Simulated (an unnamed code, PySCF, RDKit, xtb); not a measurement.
# GaH2SeCl3: ranking a sample of isomers, part 2 of 2

A sample of isomers of GaH2SeCl3 is drawn. Aim: find which of them has the lowest free energy at 298.15 K, then its properties. The sample is small against all isomers, and the most stable one of this formula need not be in it. One structure proposed beforehand is put among the starts (marked given), to see whether the search confirms or beats it.

xtb, the unnamed code and PySCF; isolated molecules. The steps go on from the part before.

## Step 10: Energies at the top level

Each finalist gets a single point at CCSD(T)/def2-SVP + MP2/def2-TZVPP - MP2/def2-SVP.

c475ar, CCSD(T)/def2-SVP:

input.yaml

```yaml
crystal:
  periodic: [false, false, false]
  atoms:
    - {symbol: Cl, position_ang: [-0.701417, -1.178280, 2.260499]}
    - {symbol: Cl, position_ang: [2.042799, -1.695051, -0.160929]}
    - {symbol: Cl, position_ang: [-1.406318, -1.239835, -1.346131]}
    - {symbol: Ga, position_ang: [0.034764, -1.033910, 0.243188]}
    - {symbol: Se, position_ang: [0.460128, 1.565414, 0.168877]}
    - {symbol: H, position_ang: [-0.969891, 1.905447, 0.084903]}
    - {symbol: H, position_ang: [0.601134, 1.608216, -1.296007]}
basis:
  gaussian:
    orbitals: def2-SVP
total_charge: 0
correlation:
  method: ccsd_t
  frozen_orbitals: {Ga: 9, Cl: 5, H: 0, Se: 9}
```

On the command line:

```sh
$ dft run input.yaml --threads 2 --pin off --max-ram 6090MiB --events-out events.jsonl --progress --plain --runs-dir runs
```

What it wrote (excerpt; [...] marks lines left out):

```text
Warning: RAYON_NUM_THREADS=2 ignored (pool sized by the plan → 2); use --threads N
Functional definition: HF
  name "HF"
[...]
1204 factors; integrals over basis functions are off by at most 1.1e-3 eV
[...]
mean field -155158.51201166 eV, -5701.9701462117 hartree, gradient 5.6e-6 eV, S^2 0.000000; 0 other end points of the search recorded, 0 dependent functions left out
33 core orbitals not correlated: weight in the atoms' cores, before any rotation towards them, 1.000 or more for the frozen orbitals, at most 0.000 for the correlated occupied ones
reference -155158.51201166 eV, -5701.9701462117 hartree; 26, 26 occupied and 69, 69 virtual orbitals, 1204 factors
second order -23.14654066 eV of doubles, -0.00000000 eV of singles
cycle   1  -23.39368744 eV  change   -2.5e-1 eV  update   1.0e-1
[...]
cycle   8  -24.04100916 eV  change   -4.9e-5 eV  update   3.1e-5
perturbative correction -0.60671378 eV, -0.0222963202 hartree
Total energy: -155183.15973460 eV, -5702.8759333230 hartree
```

Run time: 43 s. Hardware: 2 threads of Intel Xeon at 2.50GHz (Skylake/Cascade Lake), shared host; peak memory 0.65 GiB.

## Step 11: c475ar at MP2/def2-TZVPP

input.yaml: that of step 10 with these lines changed.

```diff
@@ -12,6 +12,5 @@
   gaussian:
-    orbitals: def2-SVP
-total_charge: 0
+    orbitals: def2-TZVPP
 correlation:
-  method: ccsd_t
+  method: mp2
   frozen_orbitals: {Ga: 9, Cl: 5, H: 0, Se: 9}
```

On the command line:

```sh
$ dft run input.yaml --threads 2 --pin off --max-ram 6090MiB --events-out events.jsonl --progress --plain --runs-dir runs
```

What it wrote:

```text
Warning: RAYON_NUM_THREADS=2 ignored (pool sized by the plan → 2); use --threads N
[... 2 set-up lines as earlier in the session ...]
  exchange = exact_x
  correlation = 0
1543 factors; integrals over basis functions are off by at most 1.5e-3 eV
mean field evaluation 1: about -155183.9267 eV, gradient 2.4e1 eV
mean field evaluation 2: about -155184.1077 eV, gradient 2.5e1 eV
mean field evaluation 4: about -155186.1856 eV, gradient 3.5e0 eV
mean field evaluation 8: about -155186.2326 eV, gradient 3.5e-1 eV
mean field evaluation 16: about -155186.2332 eV, gradient 1.9e-6 eV
mean field -155186.23321645 eV, -5702.9888816977 hartree, gradient 1.9e-6 eV, S^2 0.000000; 0 other end points of the search recorded, 0 dependent functions left out
33 core orbitals not correlated: weight in the atoms' cores, before any rotation towards them, 1.000 or more for the frozen orbitals, at most 0.000 for the correlated occupied ones
reference -155186.23321645 eV, -5702.9888816977 hartree; 26, 26 occupied and 191, 191 virtual orbitals, 1543 factors
second order -29.16686413 eV of doubles, -0.00000000 eV of singles
Total energy: -155215.40008058 eV, -5704.0607441844 hartree
```

Run time: 26 s. Hardware: 2 threads of Intel Xeon at 2.50GHz (Skylake/Cascade Lake), shared host; peak memory 0.75 GiB.

## Step 12: c325a at CCSD(T)/def2-SVP

input.yaml

```yaml
crystal:
  periodic: [false, false, false]
  atoms:
    - {symbol: Cl, position_ang: [-1.052879, -0.633725, -3.324714]}
    - {symbol: Cl, position_ang: [0.251206, -0.450670, -0.031982]}
    - {symbol: Cl, position_ang: [-1.571406, 2.313595, -1.501745]}
    - {symbol: Ga, position_ang: [0.124434, 1.001763, -1.654143]}
    - {symbol: Se, position_ang: [0.206992, -2.447934, -3.166689]}
    - {symbol: H, position_ang: [0.356910, -2.241959, -1.705225]}
    - {symbol: H, position_ang: [1.396507, 1.340574, -2.469660]}
basis:
  gaussian:
    orbitals: def2-SVP
correlation:
  method: ccsd_t
  frozen_orbitals: {Ga: 9, Cl: 5, H: 0, Se: 9}
```

On the command line:

```sh
$ dft run input.yaml --threads 2 --pin off --max-ram 6090MiB --events-out events.jsonl --progress --plain --runs-dir runs
```

What it wrote (excerpt; [...] marks lines left out):

```text
Warning: RAYON_NUM_THREADS=2 ignored (pool sized by the plan → 2); use --threads N
[... 2 set-up lines as earlier in the session ...]
[...]
1212 factors; integrals over basis functions are off by at most 1.2e-3 eV
[...]
mean field -155156.28062360 eV, -5701.8881442130 hartree, gradient 7.2e-6 eV, S^2 0.000000; 0 other end points of the search recorded, 0 dependent functions left out
33 core orbitals not correlated: weight in the atoms' cores, before any rotation towards them, 1.000 or more for the frozen orbitals, at most 0.000 for the correlated occupied ones
reference -155156.28062360 eV, -5701.8881442130 hartree; 26, 26 occupied and 69, 69 virtual orbitals, 1212 factors
second order -23.11339659 eV of doubles, -0.00000000 eV of singles
cycle   1  -23.40947922 eV  change   -3.0e-1 eV  update   1.1e-1
[...]
cycle   9  -24.10603702 eV  change   -4.9e-5 eV  update   4.5e-5
perturbative correction -0.62932628 eV, -0.0231273143 hartree
Total energy: -155181.01598690 eV, -5702.7971520482 hartree
```

Wall time 41 s (2 threads of Intel Xeon at 2.50GHz (Skylake/Cascade Lake), shared host); peak memory 0.65 GiB.

## Step 13: The ranking

Energies in kcal/mol from c475ar; G adds the thermal terms to the CCSD(T)/def2-SVP + MP2/def2-TZVPP - MP2/def2-SVP energy. The columns left of the relaxed level are at the tight-binding geometries, except for labels with r, relaxed at the screening level.

| label | SMILES | spin | r2SCAN-D4/def2-SVP | PBE0-D4/def2-SVP | HF/def2-SVP | MP2/def2-SVP | CCSD(T)/def2-SVP + MP2/def2-TZVPP - MP2/def2-SVP | G | share at equilibrium | T1 |
| --- | --- | --- | --- | --- | --- | --- | --- | --- | --- | --- |
| c475ar | [Cl][Ga]([Cl])([Cl])[SeH2] ‡ | singlet | 0.0 | 0.0 | 0.0 | 0.0 | 0.0 | 0.0 | 100.0 % | 0.009 |
| c325a | [Cl][GaH]([Cl])[Cl][SeH] ‡ | singlet | 53.2 | 47.7 | 51.5 | 52.2 | 47.3 | 47.0 | < 0.1 % | 0.010 |

‡ marks the bonded skeleton alone, with all bonds drawn single: no Lewis structure was assigned that passes a check against the bond lengths.

Lowest found: c475ar, `[Cl][Ga]([Cl])([Cl])[SeH2]` ‡, a singlet. Bond lengths: Cl1–Ga4 2.152 Å, Cl2–Ga4 2.152 Å, Cl3–Ga4 2.155 Å, Ga4–Se5 2.635 Å, Se5–H6 1.472 Å, Se5–H7 1.472 Å. Angles: Cl1–Ga4–Cl2 118.3°, Cl1–Ga4–Cl3 117.1°, Cl1–Ga4–Se5 98.5°, Cl2–Ga4–Cl3 117.1°, Cl2–Ga4–Se5 98.5°, Cl3–Ga4–Se5 100.5°, Ga4–Se5–H6 94.2°, Ga4–Se5–H7 94.1°, H6–Se5–H7 91.7°.

```xyz
7

Cl   -0.7014   -1.1783    2.2605
Cl    2.0428   -1.6951   -0.1609
Cl   -1.4063   -1.2398   -1.3461
Ga    0.0348   -1.0339    0.2432
Se    0.4601    1.5654    0.1689
H    -0.9699    1.9054    0.0849
H     0.6011    1.6082   -1.2960
```

‡ marks the bonded skeleton alone, with all bonds drawn single: no Lewis structure was assigned that passes a check against the bond lengths.

## Step 14: Density, orbitals and dipole (PBE0/def2-SVPD)

input.yaml

```yaml
crystal:
  periodic: [false, false, false]
  atoms:
    - symbol: Cl
      position_ang: [-0.701417, -1.178280, 2.260499]
    - symbol: Cl
      position_ang: [2.042799, -1.695051, -0.160929]
    - symbol: Cl
      position_ang: [-1.406318, -1.239835, -1.346131]
    - symbol: Ga
      position_ang: [0.034764, -1.033910, 0.243188]
    - symbol: Se
      position_ang: [0.460128, 1.565414, 0.168877]
    - symbol: H
      position_ang: [-0.969891, 1.905447, 0.084903]
    - symbol: H
      position_ang: [0.601134, 1.608216, -1.296007]
basis:
  gaussian: {orbitals: def2-SVPD}
magnetization: {spin_polarized: false}
hamiltonian: {xc: pbe0}
output: {forces: true, orbitals: {seedname: orbitals}}
```

On the command line:

```sh
$ dft run input.yaml --threads 2 --pin off --max-ram 6090MiB --events-out events.jsonl --progress --plain --runs-dir runs
```

What it wrote (excerpt; [...] marks lines left out):

```text
Warning: RAYON_NUM_THREADS=2 ignored (pool sized by the plan → 2); use --threads N
[... 2 set-up lines as earlier in the session ...]
[...]
1645 factors; integrals over basis functions are off by at most 9.3e-4 eV
[...]
mean field -155280.54056221 eV, -5706.4546127307 hartree, gradient 2.8e-5 eV, S^2 0.000000; 0 other end points of the search recorded, 0 dependent functions left out
[...]
reference -155280.54061059 eV, -5706.4546145084 hartree; 59, 59 occupied and 117, 117 virtual orbitals, 1645 factors
Total energy: -155280.54061059 eV, -5706.4546145084 hartree
Atom 0 at    -0.701417    -1.178280     2.260499 Å, force    -0.065059    -0.025497     0.174253 eV/Å
Atom 1 at     2.042799    -1.695051    -0.160929 Å, force     0.170830    -0.070200    -0.033799 eV/Å
Atom 2 at    -1.406318    -1.239835    -1.346131 Å, force    -0.129985    -0.045557    -0.137562 eV/Å
Atom 3 at     0.034764    -1.033910     0.243188 Å, force     0.017028     0.175109    -0.018630 eV/Å
Atom 4 at     0.460128     1.565414     0.168877 Å, force     0.025573    -0.019385     0.033467 eV/Å
Atom 5 at    -0.969891     1.905447     0.084903 Å, force    -0.022198    -0.004770     0.002690 eV/Å
Atom 6 at     0.601134     1.608216    -1.296007 Å, force     0.003810    -0.009701    -0.020419 eV/Å
Dipole moment:     0.037412     1.023761    -0.177001 e Å
```

Run time: 17 s. Hardware: 2 threads of Intel Xeon at 2.50GHz (Skylake/Cascade Lake), shared host; peak memory 0.62 GiB.

## Step 15: Electronic excitations (TD-CAM-B3LYP/def2-SVPD)

An in-house driver calls PySCF's response routines at TD-CAM-B3LYP/def2-SVPD; it has no typed input.

What it wrote:

```text
coarse grid: 38640 points
cycle   1  E = -5707.6158099336  dE = -1.094e+00  |g| = 7.019e-01  |ddm| = 3.267e+00
cycle   2  E = -5707.6061643757  dE =  9.646e-03  |g| = 8.336e-01  |ddm| = 1.972e+00
cycle   3  E = -5707.7180134365  dE = -1.118e-01  |g| = 5.217e-02  |ddm| = 9.956e-01
cycle   4  E = -5707.7185945748  dE = -5.811e-04  |g| = 1.762e-02  |ddm| = 9.669e-02
cycle   5  E = -5707.7186589313  dE = -6.436e-05  |g| = 3.464e-03  |ddm| = 2.788e-02
cycle   6  E = -5707.7186625748  dE = -3.644e-06  |g| = 1.376e-03  |ddm| = 7.699e-03
final grid: 72352 points
cycle   7  E = -5707.7186428702  dE = -3.113e-07  |g| = 1.197e-03  |ddm| = 3.819e-03
cycle   8  E = -5707.7186429045  dE = -3.434e-08  |g| = 1.216e-03  |ddm| = 3.383e-03
cycle   9  E = -5707.7186432009  dE = -2.964e-07  |g| = 1.564e-04  |ddm| = 1.652e-03
cycle  10  E = -5707.7186432040  dE = -3.117e-09  |g| = 2.282e-05  |ddm| = 1.334e-04
cycle  11  E = -5707.7186432043  dE = -2.947e-10  |g| = 9.153e-06  |ddm| = 6.578e-05
converged SCF energy = -5707.7186432043

Static polarisability (au): isotropic 97.604, principal 95.265 96.477 101.069

Singlet excitations
state   eV       nm        f      main configurations
  1   6.1371    202.0   0.00000   H->L+1 0.88, H-6->L+1 0.09
  2   6.4455    192.4   0.00003   H-1->L 0.66, H-1->L+2 0.26
  3   6.6340    186.9   0.28410   H->L 0.89
  4   6.6975    185.1   0.00898   H-2->L 0.43, H->L+2 0.23, H-2->L+2 0.17
  5   6.7460    183.8   0.03260   H->L+2 0.69, H-2->L 0.16
  6   6.7519    183.6   0.01406   H-3->L 0.58, H-3->L+2 0.20, H-5->L 0.08
  7   6.9066    179.5   0.06272   H-4->L 0.56, H-4->L+2 0.23
  8   6.9154    179.3   0.05712   H-5->L 0.54, H-5->L+2 0.24

Triplet excitations (Tamm-Dancoff, eV): 5.7158 5.8603 6.0964
```

The roots found:

| excited state | energy (eV) | strength |
| --- | --- | --- |
| 1 | 6.137 | 0.0000 |
| 2 | 6.446 | 0.0000 |
| 3 | 6.634 | 0.2841 |
| 4 | 6.697 | 0.0090 |
| 5 | 6.746 | 0.0326 |
| 6 | 6.752 | 0.0141 |
| 7 | 6.907 | 0.0627 |
| 8 | 6.915 | 0.0571 |

## Step 16: NMR shieldings (GIAO PBE0/pcSseg-1)

An in-house driver calls PySCF's response routines at GIAO PBE0/pcSseg-1; it has no typed input.

What it wrote:

```text
coarse grid: 38640 points
cycle   1  E = -5706.7366241871  dE = -1.186e+00  |g| = 1.291e+00  |ddm| = 2.828e+00
cycle   2  E = -5706.6048029244  dE =  1.318e-01  |g| = 1.504e+00  |ddm| = 1.808e+00
cycle   3  E = -5706.8806568933  dE = -2.759e-01  |g| = 1.970e-01  |ddm| = 1.233e+00
cycle   4  E = -5706.8872091799  dE = -6.552e-03  |g| = 5.395e-02  |ddm| = 2.080e-01
cycle   5  E = -5706.8877421424  dE = -5.330e-04  |g| = 5.824e-03  |ddm| = 5.228e-02
cycle   6  E = -5706.8877470435  dE = -4.901e-06  |g| = 2.516e-03  |ddm| = 8.914e-03
final grid: 72352 points
cycle   7  E = -5706.8877746375  dE =  1.246e-07  |g| = 2.954e-03  |ddm| = 6.106e-03
cycle   8  E = -5706.8877742371  dE =  4.005e-07  |g| = 3.505e-03  |ddm| = 6.526e-03
cycle   9  E = -5706.8877763826  dE = -2.146e-06  |g| = 2.838e-04  |ddm| = 3.359e-03
cycle  10  E = -5706.8877763937  dE = -1.112e-08  |g| = 5.537e-05  |ddm| = 2.103e-04
cycle  11  E = -5706.8877763943  dE = -5.739e-10  |g| = 2.912e-06  |ddm| = 4.899e-05
converged SCF energy = -5706.8877763943

GIAO shielding tensors (ppm)
atom      isotropic    diamagn.    paramagn.     s11        s22        s33       span
  0 Cl     878.529    1148.194    -269.665    796.528    824.589   1014.470    217.942
  1 Cl     878.431    1148.183    -269.752    796.415    824.510   1014.369    217.954
  2 Cl     857.470    1148.744    -291.274    751.621    812.751   1008.037    256.417
  3 Ga    1450.655    2637.319   -1186.664   1206.573   1572.558   1572.834    366.261
  4 Se    1944.889    3000.438   -1055.550   1740.469   1950.422   2143.774    403.305
  5 H       28.118      28.560      -0.442     20.497     22.963     40.894     20.397
  6 H       28.118      28.549      -0.430     20.501     22.965     40.889     20.388
```

Isotropic shieldings (absolute, not shifts; non-relativistic, which misses 10 ppm and more beside bromine and heavier atoms):

| atoms | shielding (ppm) |
| --- | --- |
| Cl1 | 878.5 |
| Cl2 | 878.4 |
| Cl3 | 857.5 |
| Ga4 | 1450.7 |
| Se5 | 1944.9 |
| H6 | 28.12 |
| H7 | 28.12 |

## Step 17: The cation at the same geometry (PBE0/def2-SVPD)

input.yaml: that of step 14 with these lines changed.

```diff
@@ -1 +1,4 @@
+basis:
+  gaussian:
+    orbitals: def2-SVPD
 crystal:
@@ -17,6 +20,7 @@
       position_ang: [0.601134, 1.608216, -1.296007]
-basis:
-  gaussian: {orbitals: def2-SVPD}
-magnetization: {spin_polarized: false}
-hamiltonian: {xc: pbe0}
-output: {forces: true, orbitals: {seedname: orbitals}}
+total_charge: 1
+magnetization:
+  spin_polarized: true
+  initial_magnetization: 1
+hamiltonian:
+  xc: pbe0
```

On the command line:

```sh
$ dft run input.yaml --threads 2 --pin off --max-ram 6090MiB --events-out events.jsonl --progress --plain --runs-dir runs
```

What it wrote (excerpt; [...] marks lines left out):

```text
Warning: RAYON_NUM_THREADS=2 ignored (pool sized by the plan → 2); use --threads N
[... 2 set-up lines as earlier in the session ...]
[...]
1645 factors; integrals over basis functions are off by at most 9.3e-4 eV
[...]
mean field -155269.93771663 eV, -5706.0649653423 hartree, gradient 2.7e-6 eV, S^2 0.756546; 11 other end points of the search recorded, 0 dependent functions left out
reference -155269.93777527 eV, -5706.0649674974 hartree; 59, 58 occupied and 117, 118 virtual orbitals, 1645 factors
Total energy: -155269.93777527 eV, -5706.0649674974 hartree
```

Wall time 4 min (2 threads of Intel Xeon at 2.50GHz (Skylake/Cascade Lake), shared host); peak memory 1.1 GiB.

Difference from the parent: 10.60 eV.

## Step 18: The anion at the same geometry (PBE0/def2-SVPD)

input.yaml: that of step 17 with these lines changed.

```diff
@@ -1,4 +1 @@
-basis:
-  gaussian:
-    orbitals: def2-SVPD
 crystal:
@@ -20,7 +17,7 @@
       position_ang: [0.601134, 1.608216, -1.296007]
-total_charge: 1
-magnetization:
-  spin_polarized: true
-  initial_magnetization: 1
-hamiltonian:
-  xc: pbe0
+basis:
+  gaussian: {orbitals: def2-SVPD}
+total_charge: -1
+magnetization: {spin_polarized: true, initial_magnetization: 1}
+hamiltonian: {xc: {name: PBE0}}
+scf: {lower_state_search: off}
```

On the command line:

```sh
$ dft run input.yaml --threads 2 --pin off --max-ram 6090MiB --events-out events.jsonl --progress --plain --runs-dir runs
```

What it wrote (excerpt; [...] marks lines left out):

```text
Warning: RAYON_NUM_THREADS=2 ignored (pool sized by the plan → 2); use --threads N
[... 2 set-up lines as earlier in the session ...]
[...]
1645 factors; integrals over basis functions are off by at most 9.3e-4 eV
[...]
mean field -155280.69190936 eV, -5706.4601746355 hartree, gradient 6.9e-6 eV, S^2 0.751294; 0 other end points of the search recorded, 0 dependent functions left out
reference -155280.69194439 eV, -5706.4601759229 hartree; 60, 59 occupied and 116, 117 virtual orbitals, 1645 factors
Total energy: -155280.69194439 eV, -5706.4601759229 hartree
Checks for a lower state left out: stability, starts, cluster_reference, orbital_swaps, neighbouring_geometries, increment
```

Run time: 21 s. Hardware: 2 threads of Intel Xeon at 2.50GHz (Skylake/Cascade Lake), shared host; peak memory 0.66 GiB.

Parent less the species with the added electron: 0.15 eV.

## Step 19: The triplet at the same geometry (PBE0/def2-SVPD)

input.yaml

```yaml
crystal:
  periodic: [false, false, false]
  atoms:
    - {symbol: Cl, position_ang: [-0.701417, -1.178280, 2.260499]}
    - {symbol: Cl, position_ang: [2.042799, -1.695051, -0.160929]}
    - {symbol: Cl, position_ang: [-1.406318, -1.239835, -1.346131]}
    - {symbol: Ga, position_ang: [0.034764, -1.033910, 0.243188]}
    - {symbol: Se, position_ang: [0.460128, 1.565414, 0.168877]}
    - {symbol: H, position_ang: [-0.969891, 1.905447, 0.084903]}
    - {symbol: H, position_ang: [0.601134, 1.608216, -1.296007]}
basis:
  gaussian:
    orbitals: def2-SVPD
magnetization:
  spin_polarized: true
  initial_magnetization: 2
hamiltonian:
  xc: {name: PBE0}
```

On the command line:

```sh
$ dft run input.yaml --threads 2 --pin off --max-ram 6090MiB --events-out events.jsonl --progress --plain --runs-dir runs
```

What it wrote (excerpt; [...] marks lines left out):

```text
Warning: RAYON_NUM_THREADS=2 ignored (pool sized by the plan → 2); use --threads N
[... 2 set-up lines as earlier in the session ...]
[...]
1645 factors; integrals over basis functions are off by at most 9.3e-4 eV
[...]
mean field -155274.82991019 eV, -5706.2447501397 hartree, gradient 2.3e-6 eV, S^2 2.005155; 14 other end points of the search recorded, 0 dependent functions left out
reference -155274.82995908 eV, -5706.2447519363 hartree; 60, 58 occupied and 116, 118 virtual orbitals, 1645 factors
Total energy: -155274.82995908 eV, -5706.2447519363 hartree
```

It took 2.9 min on 2 threads of Intel Xeon at 2.50GHz (Skylake/Cascade Lake), shared host; peak memory 0.98 GiB.

It lies 5.71 eV above the singlet.

## Step 20: Results

The summary covers parts 1 to 2.

| quantity | value |
| --- | --- |
| lowest structure found | [Cl][Ga]([Cl])([Cl])[SeH2] ‡, singlet |
| next finalist | [Cl][GaH]([Cl])[Cl][SeH] ‡, singlet, 47.0 kcal/mol higher in G |
| share at equilibrium, among the finalists | 100.0 % |
| funnel | 6 starts, 5 minima at GFN2-xTB from these starts (9 with those found later), 7 screening runs, 1 rescued, 3 relaxed, 2 ranked |
| dipole moment (PBE0/def2-SVPD) | 4.99 D |
| HOMO energy (PBE0/def2-SVPD) | -8.83 eV |
| LUMO energy (PBE0/def2-SVPD) | -1.43 eV |
| HOMO–LUMO gap (PBE0/def2-SVPD) | 7.40 eV |
| lowest excitation (TD-CAM-B3LYP/def2-SVPD) | 6.14 eV (f = 0.000) |
| lowest triplet excitation, same level, Tamm-Dancoff | 5.72 eV |
| vertical ionisation energy | 10.60 eV |
| vertical electron affinity | 0.15 eV |
| vertical triplet less singlet | +5.71 eV |

What this shows: The search ends on `[Cl][Ga]([Cl])([Cl])[SeH2]` ‡. The margin of 47.0 kcal/mol over the next finalist is beyond the usual error of the last level; it says nothing of structures that weren't ranked. r2SCAN-D4/def2-SVP, PBE0-D4/def2-SVP, HF/def2-SVP and MP2/def2-SVP already put its bonding pattern lowest among the structures in one piece. The search is not exhaustive (a finite list of starts, one conformer a finalist), so a lower isomer can't be ruled out. Only 3 drawn patterns were tried, so whole families of isomers are missing, and the result ranks this sample alone. The lowest isomer need not be the one that is made and kept in a bottle, which depends on barriers.

‡ marks the bonded skeleton alone, with all bonds drawn single: no Lewis structure was assigned that passes a check against the bond lengths.
